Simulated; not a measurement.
# CaGe2Au2: a Au atom hops into a vacancy

One Au atom is taken out of a 2×2×1 supercell of CaGe2Au2. How high is the barrier for its neighbour Au16, 3.18 Å away, to move into the hole? The program relaxes both ends, then the band.

Program: an electronic-structure code. Level of theory: DFT PBE, plane waves, PAW, scalar-relativistic, no spin polarisation. These are calculated values, not measurements.

## (1) Starting point

The cell holds 19 atoms (Au7Ca4Ge8): a = 8.918 Å, b = 8.918 Å, c = 6.037 Å, α = 68.33°, β = 68.33°, γ = 90.00°.

The empty site lies at (8.90, 11.18, -2.59) Å, and Au16 starts at (6.68, 8.90, -2.59) Å. All atoms were shaken by about 0.02 Å to break the symmetry.

Its coordinates follow in the input file.

## (2) Nudged elastic band

crystal.atoms is the first end and neb.final_atoms the second, which differs in Au16 alone.

File input.yaml:

```yaml
crystal:
  lattice:
    - [0.0, 8.91764, 0.0]
    - [8.91764, 0.0, 0.0]
    - [2.22941, 2.22941, -5.148277]
  atoms:
    - { symbol: Ca, position: [0.00242926, 0.00085038, 0.00183274] }
    - { symbol: Au, position: [0.37497606, 0.12456866, 0.49889117] }
    - { symbol: Au, position: [0.130203, 0.37727434, 0.49527707] }
    - { symbol: Ge, position: [0.18855501, 0.19013333, 0.24212007] }
    - { symbol: Ge, position: [0.31041472, 0.31058669, 0.75669472] }
    - { symbol: Ca, position: [-0.00288648, 0.49959146, 0.00677046] }
    - { symbol: Au, position: [0.37598232, 0.6241752, 0.49524839] }
    - { symbol: Ge, position: [0.18847994, 0.69255165, 0.24376409] }
    - { symbol: Ge, position: [0.31258807, 0.81594664, 0.75105673] }
    - { symbol: Ca, position: [0.49815238, -0.00370532, 0.00679743] }
    - { symbol: Au, position: [0.87758105, 0.12446211, 0.49705194] }
    - { symbol: Au, position: [0.62687943, 0.37580155, 0.50146247] }
    - { symbol: Ge, position: [0.69268463, 0.19310701, 0.23348077] }
    - { symbol: Ge, position: [0.80894643, 0.31194478, 0.75723675] }
    - { symbol: Ca, position: [0.50110327, 0.49490626, 0.00792559] }
    - { symbol: Au, position: [0.87186059, 0.6233775, 0.5039727] }
    - { symbol: Au, position: [0.62358446, 0.87726742, 0.50607901] }
    - { symbol: Ge, position: [0.69218278, 0.68618368, 0.24289272] }
    - { symbol: Ge, position: [0.81197232, 0.81570989, 0.75360293] }
kpoints:
  mp_grid: { grid: [2, 2, 3] }
magnetization:
  spin_polarized: false
scf:
  occupations: { method: gaussian, width: 0.1 }
hamiltonian:
  pseudopotentials: { kind: paw }
  xc: pbe
basis:
  ecutwfc: 420
neb:
  images: 3
  relax_end_points: true
  climbing: true
  f_tol: 0.05
  max_iterations: 40
  order_check: false
  final_atoms:
    - { symbol: Ca, position: [0.00242926, 0.00085038, 0.00183274] }
    - { symbol: Au, position: [0.37497606, 0.12456866, 0.49889117] }
    - { symbol: Au, position: [0.130203, 0.37727434, 0.49527707] }
    - { symbol: Ge, position: [0.18855501, 0.19013333, 0.24212007] }
    - { symbol: Ge, position: [0.31041472, 0.31058669, 0.75669472] }
    - { symbol: Ca, position: [-0.00288648, 0.49959146, 0.00677046] }
    - { symbol: Au, position: [0.37598232, 0.6241752, 0.49524839] }
    - { symbol: Ge, position: [0.18847994, 0.69255165, 0.24376409] }
    - { symbol: Ge, position: [0.31258807, 0.81594664, 0.75105673] }
    - { symbol: Ca, position: [0.49815238, -0.00370532, 0.00679743] }
    - { symbol: Au, position: [0.87758105, 0.12446211, 0.49705194] }
    - { symbol: Au, position: [0.62687943, 0.37580155, 0.50146247] }
    - { symbol: Ge, position: [0.69268463, 0.19310701, 0.23348077] }
    - { symbol: Ge, position: [0.80894643, 0.31194478, 0.75723675] }
    - { symbol: Ca, position: [0.50110327, 0.49490626, 0.00792559] }
    - { symbol: Au, position: [1.12762837, 0.87256058, 0.50397558] }
    - { symbol: Au, position: [0.62358446, 0.87726742, 0.50607901] }
    - { symbol: Ge, position: [0.69218278, 0.68618368, 0.24289272] }
    - { symbol: Ge, position: [0.81197232, 0.81570989, 0.75360293] }
```

The run is started by

```sh
$ dft run input.yaml --threads 4 --pin off --max-ram 8192MiB --backend cpu --events-out ev --progress --plain --runs-dir out
```

Standard output (excerpt; [...] marks lines left out):

```text
Warning: neb: disabling space-group detection — the band's intermediate images generally break the endpoint symmetry, so no spatial operation reduces the k-mesh or symmetrises the density, except that a semilocal band can use its path's symmetry ahead of convergence; time reversal is [...]
Warning: RAYON_NUM_THREADS=4 ignored (pool sized by the plan → 4); use --threads N
[...]
Pseudopotentials: kind: paw
Pseudopotential: Ca, paw, valence charge 10, recommended cutoff 420 eV (normal), Ca.paw
Pseudopotential: Au, paw, valence charge 19, recommended cutoff 420 eV (normal), Au.paw
Pseudopotential: Ge, paw, valence charge 14, recommended cutoff 420 eV (normal), Ge.paw
Functional definition: PBE
[...]
parallel-image band execution: 3 concurrent image workers
NEB image 0
Crystal: 19 atoms, lattice volume = 409.413 Å³
Basis set: ecut = 420 eV, 8011 PW (Γ), exchange–correlation on 120×120×90 points (8 copies of the dense FFT grid, shifted against one another)
Bands: 171, of which v1, the nominal top of the filled ones, is band 143 counted from 1 (142 counted from 0)
Symmetry: 1 space group operations
k-points: 8 of 12 (time reversal used)
[...]
SCF iter   1: F=—  HF=-133680.485163 eV  |F-HF|=—  |Δ(HF+E_count)|=         —  Δρ=2.19e-3  dr2=5.11e-2  ethr=1.77e-3  ⟨swp⟩=7.5  Hψ=5400  notcnv=0  defer=33
[...]
NSCF: frozen V_eff on 8 k-points
NEB image 4
[...]
NSCF: frozen V_eff on 8 k-points
NEB end point (image 0): max|allowed force component| = 6.074e-1 eV/Å (the criterion of neb.relax_end_points is 1.000e-2)
NEB end point (image 4): max|allowed force component| = 8.879e-1 eV/Å (the criterion of neb.relax_end_points is 1.000e-2)
NEB image 0, for its relaxation
[...]
NEB image 0, for its relaxation
[...]
NEB image 0, for its relaxation
[...]
NEB image 0, for its relaxation
[...]
NEB image 0, for its relaxation
[...]
SCF iter   3: F=—  HF=-133680.729766 eV  |F-HF|=—  |Δ(HF+E_count)|=   2.55e-3  Δρ=1.94e-4  dr2=3.31e-4  ethr=3.64e-6  ⟨swp⟩=2.0  Hψ=2166  notcnv=0  defer=169
```

## (3) The output, continued

Output, continued (excerpt; [...] marks lines left out):

```text
SCF iter   4: F=—  HF=-133680.729726 eV  |F-HF|=—  |Δ(HF+E_count)|=   4.02e-5  Δρ=8.23e-5  dr2=8.28e-5  ethr=1.16e-7  ⟨swp⟩=2.0  Hψ=2060  notcnv=0  defer=169
[...]
NEB image 0, for its relaxation
[...]
NEB image 0, for its relaxation
[...]
NEB image 0
[...]
NSCF: frozen V_eff on 8 k-points
NEB end point (image 0): relaxed in 51 SCF iterations, 0.247003 eV lower, largest move of an atom 0.187 Å; not tested for a saddle point
NEB image 4, for its relaxation
[...]
NEB image 4, for its relaxation
[...]
NEB image 4, for its relaxation
[...]
NEB image 4, for its relaxation
[...]
NEB image 4, for its relaxation
[...]
NEB image 4, for its relaxation
[...]
NEB image 4, for its relaxation
[...]
NEB image 4, for its relaxation
[...]
SCF iter   2: F=—  HF=-133680.731091 eV  |F-HF|=—  |Δ(HF+E_count)|=   1.11e-3  Δρ=5.50e-4  dr2=2.11e-3  ethr=2.08e-6  ⟨swp⟩=1.2  Hψ=1578  notcnv=0  defer=170
```

## (4) The output, continued

Output, continued (excerpt; [...] marks lines left out):

```text
SCF iter   3: F=—  HF=-133680.730591 eV  |F-HF|=—  |Δ(HF+E_count)|=   4.99e-4  Δρ=8.27e-5  dr2=4.19e-5  ethr=7.42e-7  ⟨swp⟩=2.0  Hψ=2134  notcnv=0  defer=170
[...]
NEB image 4, for its relaxation
[...]
NEB image 4
[...]
NSCF: frozen V_eff on 8 k-points
NEB end point (image 4): relaxed in 67 SCF iterations, 0.286419 eV lower, largest move of an atom 0.212 Å; not tested for a saddle point
NEB image 1
[...]
NEB image 2
[...]
NEB image 3
[...]
SCF iter  10: F=-133678.963674 eV  HF=-133678.963674 eV  |F-HF|=1.77e-8  |Δ(HF+E_count)|=   3.29e-9  Δρ=1.70e-6  dr2=2.75e-8  ethr=3.51e-11  ⟨swp⟩=4.0  Hψ=4145  notcnv=0
[...]
NEB iter   1: max|band force component| = 8.139e0 eV/Å  barrier→ = 4.7042 eV  barrier← = 4.7042 eV  Δτ_max = 0.2000 Å  (49 SCF iters)
[...]
    - { symbol: Ge, position: [0.25669816584385063, 0.8118689089646571, 0.6840285326218416] }
    - { symbol: Ca, position: [0.5005521789785927, 0.00905116055358627, 0.0059100435017031905] }
    - { symbol: Au, position: [0.8914975043780003, 0.11058554317629848, 0.507433033425437] }
    - { symbol: Au, position: [0.6223660552279477, 0.3762067556285589, 0.5071088509245093] }
    - { symbol: Ge, position: [0.6995154821997215, 0.1813211574940503, 0.24849329159309713] }
    - { symbol: Ge, position: [0.8088956254753493, 0.309476788808552, 0.7612621449245337] }
    - { symbol: Ca, position: [0.5070889319568623, 0.49001815518453895, -0.006614033658531723] }
    - { symbol: Au, position: [1.0100270570279473, 0.7427613547869709, 0.5033621741575106] }
    - { symbol: Au, position: [0.5843469472776889, 0.8556174280651074, 0.5613341868097073] }
    - { symbol: Ge, position: [0.7271560277978462, 0.68824144994309, 0.28982516037642503] }
    - { symbol: Ge, position: [0.7747082924298092, 0.8115115141024133, 0.812704434274577] }
```

Wall time 12 min (4 threads of Arm Neoverse V2, shared host); peak memory 2.9 GiB.

## (5) What the band shows

Images 0 and 4 are the ends. Energies count from image 0; the path length is the program's own measure over all atoms.

| image | path (Å) | energy (eV) | Au16 x y z (Å) | band force (eV/Å) |
| --- | --- | --- | --- | --- |
| 0 | 0.000 | 0.0000 | 6.74 9.02 -2.60 | - |
| 1 | 1.038 | 0.2030 | 7.12 9.48 -2.67 | 0.022 |
| 2* | 2.075 | 0.5924 | 7.75 10.13 -2.59 | 0.024 |
| 3 | 3.095 | 0.2396 | 8.45 10.59 -2.46 | 0.027 |
| 4 | 4.115 | 0.0000 | 8.88 11.07 -2.56 | - |

The star marks the climbing image.

image, energy (eV) and a bar:
```
        0      0.000 
        1      0.203 ##########
        2      0.592 ##############################
        3      0.240 ############
        4      0.000
```

How the highest energy settled:

| iteration | highest image above image 0 (eV) | largest band force (eV/Å) |
| --- | --- | --- |
| 1 | 4.7042 | 8.139 |
| 2 | 1.7051 | 2.766 |
| 3 | 0.9651 | 1.085 |
| 4 | 0.6777 | 0.342 |
| 5 | 0.6216 | 0.075 |
| 6 | 0.6112 | 0.058 |
| 7 | 0.6066 | 0.101 |
| 8 | 0.6014 | 0.043 |
| 9 | 0.5981 | 0.079 |
| 10 | 0.5953 | 0.027 |
| 11 | 0.5933 | 0.135 |
| 12 | 0.5924 | 0.027 |

The band as a trajectory file:

```xyz
19
Lattice="0.000 8.918 0.000 8.918 0.000 0.000 2.229 2.229 -5.148" Properties=species:S:1:pos:R:3 pbc="T T T" image=0 dE=0.0000
Ca    0.021   -0.011    0.002
Au    2.136    4.424   -2.553
Au    4.506    2.191   -2.382
Ge    2.145    2.255   -1.230
Ge    4.427    4.401   -3.904
Ca    4.445    0.016    0.005
Au    6.703    4.441   -2.575
Ge    6.853    2.252   -1.231
Ge    8.897    4.313   -3.910
Ca   -0.006    4.484   -0.010
Au    2.125    9.028   -2.575
Au    4.503    6.651   -2.573
Ge    2.235    6.716   -1.241
Ge    4.442    8.922   -3.903
Ca    4.471    4.455    0.002
Au    6.735    9.017   -2.595
Au    8.971    6.664   -2.770
Ge    6.758    6.722   -1.252
Ge    8.902    9.022   -3.927
19
Lattice="0.000 8.918 0.000 8.918 0.000 0.000 2.229 2.229 -5.148" Properties=species:S:1:pos:R:3 pbc="T T T" image=1 dE=0.2030
Ca    0.091    0.018    0.001
Au    2.155    4.500   -2.558
Au    4.626    2.165   -2.534
Ge    2.309    2.292   -1.267
Ge    4.437    4.389   -3.938
Ca    4.425    0.045   -0.110
Au    6.631    4.562   -2.329
Ge    6.728    2.376   -0.944
Ge    8.807    4.006   -3.671
Ca    0.047    4.479   -0.013
Au    2.205    9.071   -2.603
Au    4.426    6.637   -2.576
Ge    2.155    6.784   -1.245
Ge    4.596    8.889   -3.896
Ca    4.406    4.476    0.041
Au    7.117    9.480   -2.672
Au    8.879    6.513   -2.840
Ge    6.716    7.022   -1.405
Ge    9.067    8.831   -4.066
19
Lattice="0.000 8.918 0.000 8.918 0.000 0.000 2.229 2.229 -5.148" Properties=species:S:1:pos:R:3 pbc="T T T" image=2 dE=0.5924
Ca    0.120    0.007    0.061
Au    2.151    4.504   -2.587
Au    4.774    2.134   -2.600
Ge    2.408    2.299   -1.292
Ge    4.456    4.395   -3.945
Ca    4.384    0.012   -0.173
Au    6.599    4.607   -2.257
Ge    6.582    2.442   -0.733
Ge    8.765    3.814   -3.522
Ca    0.094    4.477   -0.030
Au    2.117    9.081   -2.612
Au    4.485    6.681   -2.611
Ge    2.171    6.792   -1.279
Ge    4.457    8.911   -3.919
Ca    4.355    4.507    0.034
Au    7.746   10.129   -2.591
Au    8.882    6.462   -2.890
Ge    6.784    7.131   -1.492
Ge    9.049    8.720   -4.184
19
Lattice="0.000 8.918 0.000 8.918 0.000 0.000 2.229 2.229 -5.148" Properties=species:S:1:pos:R:3 pbc="T T T" image=3 dE=0.2396
Ca    0.063   -0.029    0.074
Au    2.245    4.549   -2.596
Au    4.615    2.129   -2.589
Ge    2.181    2.298   -1.291
Ge    4.503    4.407   -3.950
Ca    4.399    0.007   -0.060
Au    6.651    4.593   -2.302
Ge    6.574    2.324   -0.978
Ge    8.858    4.061   -3.678
Ca    0.053    4.469   -0.039
Au    2.157    9.044   -2.651
Au    4.508    6.690   -2.619
Ge    2.212    6.805   -1.254
Ge    4.469    8.907   -3.917
Ca    4.405    4.477    0.018
Au    8.451   10.592   -2.464
Au    8.907    6.544   -2.798
Ge    6.756    7.051   -1.410
Ge    8.924    8.759   -4.119
19
Lattice="0.000 8.918 0.000 8.918 0.000 0.000 2.229 2.229 -5.148" Properties=species:S:1:pos:R:3 pbc="T T T" image=4 dE=0.0000
Ca    0.025   -0.002   -0.007
Au    2.191    4.512   -2.576
Au    4.575    2.128   -2.576
Ge    2.259    2.242   -1.245
Ge    4.460    4.442   -3.908
Ca    4.448    0.023   -0.003
Au    6.642    4.495   -2.377
Ge    6.717    2.134   -1.224
Ge    8.855    4.440   -3.899
Ca   -0.004    4.477   -0.001
Au    2.198    8.973   -2.767
Au    4.558    6.733   -2.597
Ge    2.266    6.763   -1.247
Ge    4.558    8.902   -3.922
Ca    4.472    4.446    0.009
Au    8.884   11.065   -2.556
Au    8.904    6.719   -2.574
Ge    6.713    6.845   -1.237
Ge    8.768    8.909   -3.915
```

## (6) Results

```
                    quantity                                                                   value
      relaxation of the ends  0.247 eV lower, moves up to 0.19 Å; 0.286 eV lower, moves up to 0.21 Å
            barrier forwards                                                                 0.59 eV
           barrier backwards                                                                 0.59 eV
second end relative to first                                                                0.000 eV
               highest image                                                   2 of 0 to 4, climbing
             band iterations                                                                      12
```

In words: Along this path the system climbs 0.59 eV from the first end (23 kT at 300 K); with a typical attempt rate of 10^13 per second that is roughly 10^3 events a second. Both ends agree in energy to 1 meV. The input switches the test of curvatures off, so the top was not shown to be a first-order saddle. In 19 atoms the vacancy feels its images, and neither cell size nor mesh was tested.
